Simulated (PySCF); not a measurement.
# KP⁺: the SCF solver's settings

Do solver options change the result for KP⁺, or only the number of cycles?

Program: PySCF 2.14.0. Level of theory: method and basis as typed in the scripts. These are calculated values, not measurements.

5 further runs of the same task are left out: 5 that didn't finish.

## (1) The system as given

KP⁺: 2 atoms, charge 1, spin multiplicity 2.

Bond lengths: K1–P2 3.265 Å.

## (2) The base run

input.py reads:

```python
from pyscf import gto, scf, mp

mol = gto.M(
    atom='K 0 0 0; P 0 0 3.265',
    basis='3-21g',
    charge=1,
    spin=1,
    symmetry=True,
    verbose=4,
)
mf = scf.UHF(mol)
mf.kernel()
mp.MP2(mf, frozen=10).kernel()
mf.dip_moment()
print('orbital energies (hartree):', [e[max(0, n-3):n+3].round(4) for e, n in zip(mf.mo_energy, mol.nelec)])
```

On the command line:

```bash
$ OMP_NUM_THREADS=1 python input.py
```

Its log is not repeated here.

Base result: E(SCF) = -934.960238 Eh, 8 cycles, E(MP2) − E(SCF) = -0.01667 Eh, ⟨S²⟩ = 1.751.

⟨S²⟩ = 1.75 against 0.75 for a pure state: the determinant is spin-contaminated. The bond length is a typed value, not an optimised one. The dipole of an ion depends on the origin.

## (3) DIIS space off

Variant 1 changes DIIS space: default → off.

Edit input.py of step 2 so:

```diff
@@ -11,2 +11,3 @@
 mf = scf.UHF(mol)
+mf.diis = False
 mf.kernel()
```

On the command line:

```bash
$ OMP_NUM_THREADS=1 python input.py
```

Log, shortened:

```text
[lines on the frontier levels of each cycle are left out]
PySCF version 2.14.0

[INPUT] verbose = 4
[INPUT] num. atoms = 2
[INPUT] num. electrons = 33
[INPUT] charge = 1
[INPUT] spin (= nelec alpha-beta = 2S) = 1
[INPUT] symmetry True subgroup None
[INPUT] Mole.unit = angstrom
[INPUT] Symbol           X                Y                Z      unit          X                Y                Z       unit  Magmom
[INPUT]  1 K      0.000000000000   0.000000000000   0.000000000000 AA    0.000000000000   0.000000000000   0.000000000000 Bohr   0.0
[INPUT]  2 P      0.000000000000   0.000000000000   3.265000000000 AA    0.000000000000   0.000000000000   6.169955796705 Bohr   0.0

nuclear repulsion = 46.1915789011332
point group symmetry = Coov
symmetry origin: [0.         0.         2.72203932]
symmetry axis x: [1. 0. 0.]
symmetry axis y: [0. 1. 0.]
symmetry axis z: [0. 0. 1.]
num. orbitals of irrep A1 = 16
num. orbitals of irrep E1x = 7
num. orbitals of irrep E1y = 7
number of shells = 16
number of NR pGTOs = 66
number of NR cGTOs = 30
basis = 3-21g
ecp = {}

******** <class 'pyscf.scf.uhf_symm.SymAdaptedUHF'> ********
method = SymAdaptedUHF
initial guess = minao
damping factor = 0
level_shift factor = 0
DIIS disabled
SCF conv_tol = 1e-09
SCF conv_tol_grad = None
SCF max_cycles = 50
direct_scf = True
direct_scf_tol = 1e-13
number electrons alpha = 17  beta = 16
Freeze 0 electrons in irreps []
    33 free electrons in irreps A1 E1x E1y
Set gradient conv threshold to 3.16228e-05
init E= -934.140035540051

cycle= 1 E= -934.902607616667  delta_E= -0.763  |g|= 0.124  |ddm|= 0.995

cycle= 2 E= -934.958367467955  delta_E= -0.0558  |g|= 0.0445  |ddm|= 0.997
cycle= 3 E= -934.960036078456  delta_E= -0.00167  |g|= 0.00946  |ddm|= 0.0959
cycle= 4 E= -934.960204440698  delta_E= -0.000168  |g|= 0.00369  |ddm|= 0.0268
cycle= 5 E= -934.960231310443  delta_E= -2.69e-05  |g|= 0.00159  |ddm|= 0.0102
cycle= 6 E= -934.960236295694  delta_E= -4.99e-06  |g|= 0.000717  |ddm|= 0.00412
cycle= 7 E= -934.960237300773  delta_E= -1.01e-06  |g|= 0.000334  |ddm|= 0.00174
cycle= 8 E= -934.960237514966  delta_E= -2.14e-07  |g|= 0.000159  |ddm|= 0.000768
cycle= 9 E= -934.960237562491  delta_E= -4.75e-08  |g|= 7.66e-05  |ddm|= 0.00035
cycle= 10 E= -934.960237573363  delta_E= -1.09e-08  |g|= 3.74e-05  |ddm|= 0.000165
cycle= 11 E= -934.960237575911  delta_E= -2.55e-09  |g|= 1.84e-05  |ddm|= 7.93e-05
cycle= 12 E= -934.96023757652  delta_E= -6.09e-10  |g|= 9.15e-06  |ddm|= 3.89e-05
Extra cycle  E= -934.960237576668  delta_E= -1.48e-10  |g|= 4.56e-06  |ddm|= 1.93e-05
converged SCF energy = -934.960237576668  <S^2> = 1.7510974  2S+1 = 2.829203

******** <class 'pyscf.mp.ump2.UMP2'> ********
nocc = (np.int64(7), np.int64(6)), nmo = (20, 20)
frozen orbitals 10
E(UMP2) = -934.976909354083  E_corr = -0.0166717774154568
E(SCS-UMP2) = -934.97792772623  E_corr = -0.0176901495619182
E_corr(same-spin) = -0.00267228846534226
E_corr(oppo-spin) = -0.0139994889501145

WARN: System has nonzero charge 1; the dipole moment is origin-dependent.
Location of origin: [0. 0. 0.]

Dipole moment(X, Y, Z, Debye):  0.00000,  0.00000,  0.79836
orbital energies (hartree): [array([-0.9101, -0.5283, -0.5283, -0.1675, -0.1231, -0.0891]), array([-1.1565, -0.8131, -0.5118, -0.1328, -0.1294, -0.1294])]
```

Wall time 0.94 s (1 thread of Arm Neoverse V1, shared host).

Outcome: E(SCF) = -934.960238 Eh (no change), 12 cycles, E(MP2) − E(SCF) = -0.01667 Eh, ⟨S²⟩ = 1.751.

## (4) Point-group symmetry off

Variant 2 changes point-group symmetry: on → off.

Edit input.py of step 2 so:

```diff
@@ -7,3 +7,2 @@
     spin=1,
-    symmetry=True,
     verbose=4,
```

On the command line:

```bash
$ OMP_NUM_THREADS=1 python input.py
```

Log:

```text
[... 7 set-up lines left out, the same as in an earlier log ...]
[INPUT] symmetry False subgroup None
[... 12 set-up lines left out, the same as in an earlier log ...]
******** <class 'pyscf.scf.uhf.UHF'> ********
method = UHF
[... 3 set-up lines left out, the same as in an earlier log ...]
DIIS = <class 'pyscf.scf.diis.CDIIS'>
diis_start_cycle = 1
diis_space = 8
diis_damp = 0
[... 7 set-up lines left out, the same as in an earlier log ...]
init E= -934.140035540051

[... the frontier-level lines of each cycle are left out ...]

cycle= 1 E= -934.902607616667  delta_E= -0.763  |g|= 0.124  |ddm|= 0.995
cycle= 2 E= -934.9244848547  delta_E= -0.0219  |g|= 0.0292  |ddm|= 0.285
cycle= 3 E= -934.925361713452  delta_E= -0.000877  |g|= 0.00731  |ddm|= 0.0603
cycle= 4 E= -934.925493030063  delta_E= -0.000131  |g|= 0.00184  |ddm|= 0.0269
cycle= 5 E= -934.925501639618  delta_E= -8.61e-06  |g|= 0.00052  |ddm|= 0.00765
cycle= 6 E= -934.925502346635  delta_E= -7.07e-07  |g|= 0.000124  |ddm|= 0.0023
cycle= 7 E= -934.925502399651  delta_E= -5.3e-08  |g|= 3.11e-05  |ddm|= 0.000666
cycle= 8 E= -934.925502403363  delta_E= -3.71e-09  |g|= 4.85e-06  |ddm|= 0.000181
cycle= 9 E= -934.925502403421  delta_E= -5.88e-11  |g|= 1.42e-06  |ddm|= 2.14e-05
Extra cycle  E= -934.925502403425  delta_E= -3.98e-12  |g|= 7.06e-07  |ddm|= 3.72e-06
converged SCF energy = -934.925502403425  <S^2> = 0.75069444  2S+1 = 2.0006943

******** <class 'pyscf.mp.ump2.UMP2'> ********
nocc = (np.int64(7), np.int64(6)), nmo = (20, 20)
frozen orbitals 10
E(UMP2) = -934.949249713194  E_corr = -0.0237473097684424
E(SCS-UMP2) = -934.951596811462  E_corr = -0.0260944080361715
E_corr(same-spin) = -0.00277195809918391
E_corr(oppo-spin) = -0.0209753516692585

WARN: System has nonzero charge 1; the dipole moment is origin-dependent.
Location of origin: [0. 0. 0.]

Dipole moment(X, Y, Z, Debye): -0.00000,  0.00000,  0.76872
orbital energies (hartree): [array([-0.9174, -0.5362, -0.496 , -0.1935, -0.13  , -0.0877]), array([-1.1411, -0.8227, -0.469 , -0.1723, -0.1333, -0.1294])]
```

Run time: 0.92 s. Hardware: 1 thread of Arm Neoverse V1, shared host.

Result: E(SCF) = -934.925502 Eh (+0.9452 eV from the base), 9 cycles, E(MP2) − E(SCF) = -0.02375 Eh, ⟨S²⟩ = 0.751.

## (5) Damping 0.2

Variant 3 changes damping: none → 0.2.

Edit input.py of step 2 so:

```diff
@@ -11,2 +11,4 @@
 mf = scf.UHF(mol)
+mf.damp = 0.2
+mf.diis_start_cycle = 8
 mf.kernel()
```

On the command line:

```bash
$ OMP_NUM_THREADS=1 python input.py
```

Log, shortened:

```text
[lines on the frontier levels of each cycle are left out]
[... 31 set-up lines left out, the same as in an earlier log ...]
damping factor = 0.2
[... 2 set-up lines left out, the same as in an earlier log ...]
diis_start_cycle = 8
[... 11 set-up lines left out, the same as in an earlier log ...]
init E= -934.140035540051

cycle= 1 E= -934.902607616667  delta_E= -0.763  |g|= 0.124  |ddm|= 0.995

cycle= 2 E= -934.957849538908  delta_E= -0.0552  |g|= 0.0414  |ddm|= 0.988
cycle= 3 E= -934.959766573019  delta_E= -0.00192  |g|= 0.0161  |ddm|= 0.0781
cycle= 4 E= -934.960123398819  delta_E= -0.000357  |g|= 0.00732  |ddm|= 0.0342
cycle= 5 E= -934.960206820771  delta_E= -8.34e-05  |g|= 0.00366  |ddm|= 0.0162
cycle= 6 E= -934.960228734401  delta_E= -2.19e-05  |g|= 0.00193  |ddm|= 0.00803
cycle= 7 E= -934.960234918862  delta_E= -6.18e-06  |g|= 0.00106  |ddm|= 0.0041
cycle= 8 E= -934.960237043202  delta_E= -2.12e-06  |g|= 0.000472  |ddm|= 0.00268
cycle= 9 E= -934.960237463423  delta_E= -4.2e-07  |g|= 0.000218  |ddm|= 0.00111
cycle= 10 E= -934.960237575942  delta_E= -1.13e-07  |g|= 1.98e-05  |ddm|= 0.000883
cycle= 11 E= -934.960237576706  delta_E= -7.65e-10  |g|= 2.41e-06  |ddm|= 7.34e-05
Extra cycle  E= -934.960237576714  delta_E= -7.73e-12  |g|= 1.04e-06  |ddm|= 6.07e-06
converged SCF energy = -934.960237576714  <S^2> = 1.7510975  2S+1 = 2.829203

******** <class 'pyscf.mp.ump2.UMP2'> ********
nocc = (np.int64(7), np.int64(6)), nmo = (20, 20)
frozen orbitals 10
E(UMP2) = -934.976909339457  E_corr = -0.0166717627433609
E(SCS-UMP2) = -934.97792770947  E_corr = -0.0176901327557531
E_corr(same-spin) = -0.0026722875418615
E_corr(oppo-spin) = -0.0139994752014994

WARN: System has nonzero charge 1; the dipole moment is origin-dependent.
Location of origin: [0. 0. 0.]

Dipole moment(X, Y, Z, Debye):  0.00000,  0.00000,  0.79838
orbital energies (hartree): [array([-0.9101, -0.5283, -0.5283, -0.1675, -0.1231, -0.0891]), array([-1.1565, -0.8131, -0.5118, -0.1328, -0.1294, -0.1294])]
```

Run time: 0.94 s. Hardware: 1 thread of Arm Neoverse V1, shared host.

Outcome: E(SCF) = -934.960238 Eh (no change), 11 cycles, E(MP2) − E(SCF) = -0.01667 Eh, ⟨S²⟩ = 1.751.

The script also starts DIIS later, which adds to the count of cycles.

## (6) All runs together

| run | E(SCF) (hartree) | from base (eV) | cycles | gap, α spin (eV) | after the SCF |
| --- | --- | --- | --- | --- | --- |
| base | -934.960238 | 0 | 8 | 9.82 | MP2 correlation -0.454 eV, core frozen |
| DIIS space off | -934.960238 | 0.0000 | 12 | 9.82 | MP2 correlation -0.454 eV, core frozen |
| point-group symmetry off | -934.925502 | +0.9452 | 9 | 8.23 | MP2 correlation -0.646 eV, core frozen |
| damping 0.2 | -934.960238 | 0.0000 | 11 | 9.82 | MP2 correlation -0.454 eV, core frozen |

Wall time on 1 thread of Arm Neoverse V1, shared host, start-up included: base 0.99 s; DIIS space off 0.94 s; point-group symmetry off 0.92 s; damping 0.2 0.94 s.

Distance from each run's final energy (log10 hartree) by cycle:

| run | cycle 1 | cycle 2 | cycle 3 | cycle 5 | cycle 8 | cycle 12 |
| --- | --- | --- | --- | --- | --- | --- |
| base | -1.2 | -2.7 | -3.5 | -6.0 | -10.7 | done |
| DIIS space off | -1.2 | -2.7 | -3.7 | -5.2 | -7.2 | -9.8 |
| point-group symmetry off | -1.6 | -3.0 | -3.9 | -6.1 | -10.2 | done |
| damping 0.2 | -1.2 | -2.6 | -3.3 | -4.5 | -6.3 | done |

**Reading.** With DIIS space off or damping 0.2 the SCF ends at the base energy. With point-group symmetry off the SCF ends in another solution, 0.95 eV higher: the path to self-consistency decides the state here. The base needs 8 cycles and the run with DIIS space off needs 12.
